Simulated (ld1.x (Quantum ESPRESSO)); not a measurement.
# Lu: generating and testing an ultrasoft potential, part 2 of 2

Do these settings give a usable potential? It is generated, then checked for transferability, scattering, ghosts and hardness.

ld1.x (Quantum ESPRESSO) 7.5; PBEsol, scalar-relativistic. Earlier steps stand in the parts before.

**3. Transferability test**

The input, Lu.test.in:

```
 &input
   title='Lu', zed=71., rel=1, dft='PBESOL', iswitch=2,
   config='[Xe] 4f14 5d1 6s0 6p0'
 /
 &test
   file_pseudo='Lu.UPF', nconf=8,
   configts(1)='4d10 4f14 5s2 5p6 5d1 6s0 6p0',
   configts(2)='4d10 4f14 5s2 5p6 5d1 6s2 6p0',
   configts(3)='4d10 4f14 5s2 5p6 5d1 6s1 6p0',
   configts(4)='4d10 4f14 5s2 5p6 5d0 6s0 6p0',
   configts(5)='4d10 4f14 5s2 5p6 5d1.5 6s1.5 6p0',
   configts(6)='4d9 4f14 5s2 5p6 5d1 6s2 6p0',
   configts(7)='4d10 4f13 5s2 5p6 5d0 6s0 6p0',
   configts(8)='4d10 4f13 5s2 5p6 5d1 6s2 6p0'
 /
```

Command:

```
ld1.x < Lu.test.in > Lu.test.out
```

Lu.test.out, the pseudopotential blocks, each with the warnings that came before it:

```text
     ---------------------- Testing the pseudopotential ----------------------

     Lu
     scalar relativistic calculation

     atomic number is 71.00   valence charge is 35.00
     dft =PBESOL   lsd =0 sic =0 latt =0  beta=0.20 tr2=1.0E-14
     mesh =1271 r(mesh) = 100.71756 xmin = -7.00 dx = 0.01250

     n l     nl             e AE (Ry)        e PS (Ry)    De AE-PS (Ry)
     3 2     4D   1(10.00)      -15.17389      -15.17384       -0.00006
     4 3     4F   1(14.00)       -1.78859       -1.78855       -0.00004
     1 0     5S   1( 2.00)       -5.57150       -5.57147       -0.00003
     2 1     5P   1( 6.00)       -3.40712       -3.40709       -0.00002
     4 2     5D   1( 1.00)       -1.10342       -1.10335       -0.00007
     2 0     6S   1( 0.00)       -1.19811       -1.19811       -0.00000
     3 1     6P   1( 0.00)       -0.82259       -0.82259       -0.00000

     eps = 5.4E-16  iter =  6

     Etot =  -29116.254984 Ry,  -14558.127492 Ha, -396146.830207 eV
     Etotps = -1413.093013 Ry,    -706.546506 Ha,  -19226.109883 eV

     Ekin =     187.852817 Ry,      93.926408 Ha,    2555.867777 eV
     Encl =   -3045.185514 Ry,   -1522.592757 Ha,  -41431.859610 eV
     Ehrt =    1231.355463 Ry,     615.677731 Ha,   16753.444554 eV
     Ecxc =     -87.631654 Ry,     -43.815827 Ha,   -1192.289392 eV
     Epseu=     300.515876 Ry,     150.257938 Ha,    4088.726786 eV

     ---------------------- End of pseudopotential test ----------------------

     Warning: n=3, l=2 expected 0 nodes, found 1
     ---------------------- Testing the pseudopotential ----------------------

     Lu
     [...]
     n l     nl             e AE (Ry)        e PS (Ry)    De AE-PS (Ry)
     3 2     4D   1(10.00)      -14.09431      -14.08961       -0.00470
     4 3     4F   1(14.00)       -0.70939       -0.70461       -0.00478
     1 0     5S   1( 2.00)       -4.48969       -4.48521       -0.00448
     2 1     5P   1( 6.00)       -2.32834       -2.32461       -0.00373
     4 2     5D   1( 1.00)       -0.12991       -0.12909       -0.00082
     2 0     6S   1( 2.00)       -0.34365       -0.34344       -0.00021
     3 1     6P   1( 0.00)       -0.09697       -0.10028        0.00331

     eps = 9.5E-15  iter = 16

     Etot =  -29117.769752 Ry,  -14558.884876 Ha, -396167.439666 eV
     Etotps = -1414.607838 Ry,    -707.303919 Ha,  -19246.720132 eV
     dEtot_ae =      -1.514767 Ry
     dEtot_ps =      -1.514825 Ry,   Delta E=       0.000058 Ry

     [...]
     ---------------------- End of pseudopotential test ----------------------

     ---------------------- Testing the pseudopotential ----------------------

     Lu
     [...]
     n l     nl             e AE (Ry)        e PS (Ry)    De AE-PS (Ry)
     3 2     4D   1(10.00)      -14.58916      -14.58381       -0.00534  !
     4 3     4F   1(14.00)       -1.20411       -1.19900       -0.00511  !
     1 0     5S   1( 2.00)       -4.98515       -4.98095       -0.00420
     2 1     5P   1( 6.00)       -2.82377       -2.82024       -0.00353
     4 2     5D   1( 1.00)       -0.58079       -0.57968       -0.00111
     2 0     6S   1( 1.00)       -0.75168       -0.75138       -0.00030
     3 1     6P   1( 0.00)       -0.44006       -0.44178        0.00172

     eps = 7.5E-15  iter = 13

     Etot =  -29117.226674 Ry,  -14558.613337 Ha, -396160.050714 eV
     Etotps = -1414.064844 Ry,    -707.032422 Ha,  -19239.332322 eV
     dEtot_ae =      -0.971689 Ry
     dEtot_ps =      -0.971831 Ry,   Delta E=       0.000142 Ry

     [...]
     ---------------------- End of pseudopotential test ----------------------

     ---------------------- Testing the pseudopotential ----------------------

     Lu
     [...]
     n l     nl             e AE (Ry)        e PS (Ry)    De AE-PS (Ry)
     3 2     4D   1(10.00)      -16.05096      -16.11268        0.06172  !
     4 3     4F   1(14.00)       -2.66486       -2.72232        0.05746  !
     1 0     5S   1( 2.00)       -6.45114       -6.49369        0.04254  !
     2 1     5P   1( 6.00)       -4.26410       -4.29746        0.03336  !
     4 2     5D   1( 0.00)       -1.84020       -1.85867        0.01847  !
     2 0     6S   1( 0.00)       -1.78754       -1.79399        0.00645  !
     3 1     6P   1( 0.00)       -1.32074       -1.34063        0.01988  !

     eps = 6.8E-15  iter = 20

     Etot =  -29114.792117 Ry,  -14557.396059 Ha, -396126.926884 eV
     Etotps = -1411.622587 Ry,    -705.811293 Ha,  -19206.103718 eV
     dEtot_ae =       1.462867 Ry
     dEtot_ps =       1.470426 Ry,   Delta E=      -0.007559 Ry

     [...]
     ---------------------- End of pseudopotential test ----------------------

     ---------------------- Testing the pseudopotential ----------------------

     Lu
     [...]
     n l     nl             e AE (Ry)        e PS (Ry)    De AE-PS (Ry)
     3 2     4D   1(10.00)      -14.05470      -14.04372       -0.01098  !
     4 3     4F   1(14.00)       -0.66936       -0.65905       -0.01032  !
     1 0     5S   1( 2.00)       -4.44776       -4.44009       -0.00766  !
     2 1     5P   1( 6.00)       -2.28985       -2.28385       -0.00600  !
     4 2     5D   1( 1.50)       -0.11143       -0.11063       -0.00080
     2 0     6S   1( 1.50)       -0.33319       -0.33332        0.00013
     3 1     6P   1( 0.00)       -0.09456       -0.09885        0.00429

     eps = 5.5E-15  iter = 17

     Etot =  -29117.660890 Ry,  -14558.830445 Ha, -396165.958528 eV
     Etotps = -1414.498453 Ry,    -707.249227 Ha,  -19245.231876 eV
     dEtot_ae =      -1.405906 Ry
     dEtot_ps =      -1.405441 Ry,   Delta E=      -0.000465 Ry

     [...]
     ---------------------- End of pseudopotential test ----------------------

     BEWARE! Errors in PS-KS equations
     Warning: n=1, l=0 expected 0 nodes, found 1
     Warning: n=2, l=0 expected 1 nodes, found 2
     Warning: n=2, l=1 expected 0 nodes, found 2
     ---------------------- Testing the pseudopotential ----------------------

     Lu
     [...]
     n l     nl             e AE (Ry)        e PS (Ry)    De AE-PS (Ry)
     3 2     4D   1( 9.00)      -15.48449       -1.55280      -13.93168  !
     4 3     4F   1(14.00)       -1.99319       -0.20969       -1.78350  !
     1 0     5S   1( 2.00)       -5.49586       -6.86544        1.36958  !
     2 1     5P   1( 6.00)       -3.24693       -4.73832        1.49139  !
     4 2     5D   1( 1.00)       -0.79753       -0.24303       -0.55450  !
     2 0     6S   1( 2.00)       -0.86434       -0.09719       -0.76715  !
     3 1     6P   1( 0.00)       -0.50569       -0.50569        0.00000

     eps = 5.6E-15  iter = 24

     Etot =  -29103.026912 Ry,  -14551.513456 Ha, -395966.853120 eV
     Etotps =   -59.509055 Ry,     -29.754527 Ha,    -809.661934 eV
     dEtot_ae =      13.228072 Ry
     dEtot_ps =    1353.583958 Ry,   Delta E=   -1340.355886 Ry

     [...]
     ---------------------- End of pseudopotential test ----------------------

     BEWARE! Errors in PS-KS equations
     ---------------------- Testing the pseudopotential ----------------------

     Lu
     [...]
     n l     nl             e AE (Ry)        e PS (Ry)    De AE-PS (Ry)
     3 2     4D   1(10.00)      -17.69739      -19.49306        1.79567  !
     4 3     4F   1(13.00)       -4.23505       -2.00255       -2.23249  !
     1 0     5S   1( 2.00)       -7.77344       -9.83420        2.06076  !
     2 1     5P   1( 6.00)       -5.49174       -3.40535       -2.08639  !
     4 2     5D   1( 0.00)       -2.83718       -2.83718        0.00000
     2 0     6S   1( 0.00)       -2.53839       -2.53839        0.00000
     3 1     6P   1( 0.00)       -1.97202       -1.97202        0.00000

     eps = 6.6E-15  iter = 22

     Etot =  -29111.354389 Ry,  -14555.677194 Ha, -396080.154208 eV
     Etotps =  -261.064268 Ry,    -130.532134 Ha,   -3551.960317 eV
     dEtot_ae =       4.900596 Ry
     dEtot_ps =    1152.028744 Ry,   Delta E=   -1147.128149 Ry

     [...]
     ---------------------- End of pseudopotential test ----------------------
```

3 tests gave no usable energy difference (4d9 4f14 5s2 5p6 5d1 6s2 6p0; 4d10 4f13 5s2 5p6 5d0 6s0 6p0; 4d10 4f13 5s2 5p6 5d1 6s2 6p0); the test run stopped with "negative rho".

Excitation and ionisation energies from 4d10 4f14 5s2 5p6 5d1 6s0 6p0, with the error of the potential. A star marks tests that logged a warning.

```csv
valence configuration,charge,ΔE all-electron (eV),error AE − PS (meV)
4d10 4f14 5s2 5p6 5d1 6s2 6p0 *,0,-20.609,+0.8
4d10 4f14 5s2 5p6 5d1 6s1 6p0,+1,-13.221,+1.9
4d10 4f14 5s2 5p6 5d0 6s0 6p0,+3,19.903,-103
4d10 4f14 5s2 5p6 5d1.5 6s1.5 6p0,0,-19.128,-6.3
```

**4. Does it scatter like the atom?**

Taken from the files of the generation run. The phase is arctan(r·u′/u) with u = r·R, unwrapped, with energies in Ry. A pole is an energy at which the radial function vanishes at the test radius. The pseudo phase is shifted by a multiple of π to meet the all-electron one at the reference energy. Levels narrower than the energy grid can be missing from the poles. Left out: p, where the overlap operator is not positive , so their phases aren't trusted. The last column is the largest difference on the grid between −1 and +1 Ry.

| channel | radius (bohr) | reference (Ry) | poles AE | poles PS | window around the reference with phases within 0.05 rad (Ry) | largest difference near zero (rad) |
| --- | --- | --- | --- | --- | --- | --- |
| s | 2.84 | -1.20 | -5.54, 1.04 | -5.54, -4.42, 1.17 | -4.4 to 3.0 | 0.010 |
| d | 2.84 | -1.10 | -0.48 | -0.48 | the whole range | 0.001 |
| f | 2.84 | -1.79 | -1.78, 2.58 | -1.78, 2.58 | the whole range | 0.001 |

Phases (rad) along the scan:

| E (Ry) | s AE | s PS | f AE | f PS |
| --- | --- | --- | --- | --- |
| -17.00 | 1.480 | 4.622 | 1.485 | 1.485 |
| -16.04 | 1.477 | 4.619 | 1.482 | 1.482 |
| -15.08 | 1.474 | 4.615 | 1.479 | 1.479 |
| -14.12 | 1.470 | 4.612 | 1.476 | 1.476 |
| -13.16 | 1.466 | 4.607 | 1.473 | 1.473 |
| -12.20 | 1.461 | 4.602 | 1.469 | 1.469 |
| -11.24 | 1.455 | 4.597 | 1.465 | 1.465 |
| -10.28 | 1.449 | 4.590 | 1.460 | 1.460 |
| -9.32 | 1.441 | 4.582 | 1.454 | 1.454 |
| -8.36 | 1.431 | 4.572 | 1.447 | 1.447 |
| -7.40 | 1.418 | 4.559 | 1.439 | 1.439 |
| -6.44 | 1.398 | 4.539 | 1.430 | 1.430 |
| -5.48 | -1.684 | 1.456 | 1.417 | 1.417 |
| -4.52 | -1.777 | 1.328 | 1.401 | 1.401 |
| -3.56 | -1.831 | -1.826 | 1.379 | 1.379 |
| -2.60 | -1.944 | -1.940 | 1.342 | 1.342 |
| -1.64 | -2.390 | -2.387 | -1.809 | -1.809 |
| -0.68 | -4.208 | -4.204 | -1.966 | -1.966 |
| 0.28 | -4.610 | -4.602 | -2.532 | -2.532 |
| 1.24 | -4.731 | -4.718 | -4.318 | -4.318 |
| 2.20 | -4.815 | -4.789 | -4.654 | -4.654 |
| 3.16 | -4.922 | -4.860 | -4.787 | -4.786 |
| 4.12 | -5.215 | -4.971 | -4.938 | -4.938 |

**5. Cutoff and ghost test in a Bessel basis**

This step uses the generator's waves and projectors in a separate script. Basis: spherical Bessel functions vanishing at 20 bohr, q² up to the cutoff; potential fixed at the reference.

No cutoffs are read. The overlap operator is not positive in p (lowest eigenvalue -0.716), so the test is not defined there. Ghost test: ghost state, bound below the all-electron valence or empty levels of the same l: s at -60.2 eV (p not tested).

**6. Outcome**

The summary covers parts 1 to 2.

| quantity | value |
| --- | --- |
| cutoffs | not determined |
| bound ghosts | s at -60.19 eV |
| largest test error (AE − PS) | -103 meV, for 4d10 4f14 5s2 5p6 5d0 6s0 6p0 (3 tests unsolved) |
| largest phase difference near zero energy, channels read | 0.010 rad |
| lowest eigenvalue of the overlap (Bessel basis) | -0.716 (p) |
| density cutoff estimated by the generator | 847 Ry |

What this shows: A bound ghost (s) makes it unfit for use: electrons can fall into a state that the atom doesn't have. The overlap operator is not positive definite in p, so a plane-wave run would break down once the basis is large enough. By total energies transferability is poor: the largest error is 103 meV on 19.9 eV, for 4d10 4f14 5s2 5p6 5d0 6s0 6p0. The test run broke off, so later configurations gave nothing; the verdict rests on few tests. No cutoffs are read. Near zero energy the phases of the channels with partial waves that could be evaluated agree within 0.010 rad. The pseudo curves have a pole with no partner nearby in the atom's: s at -4.42 Ry. All of this concerns the isolated atom, not yet a solid.

Timing: the run behind this needed 9 s of wall time on one thread of AMD EPYC 7R43. The machine was shared with other jobs.
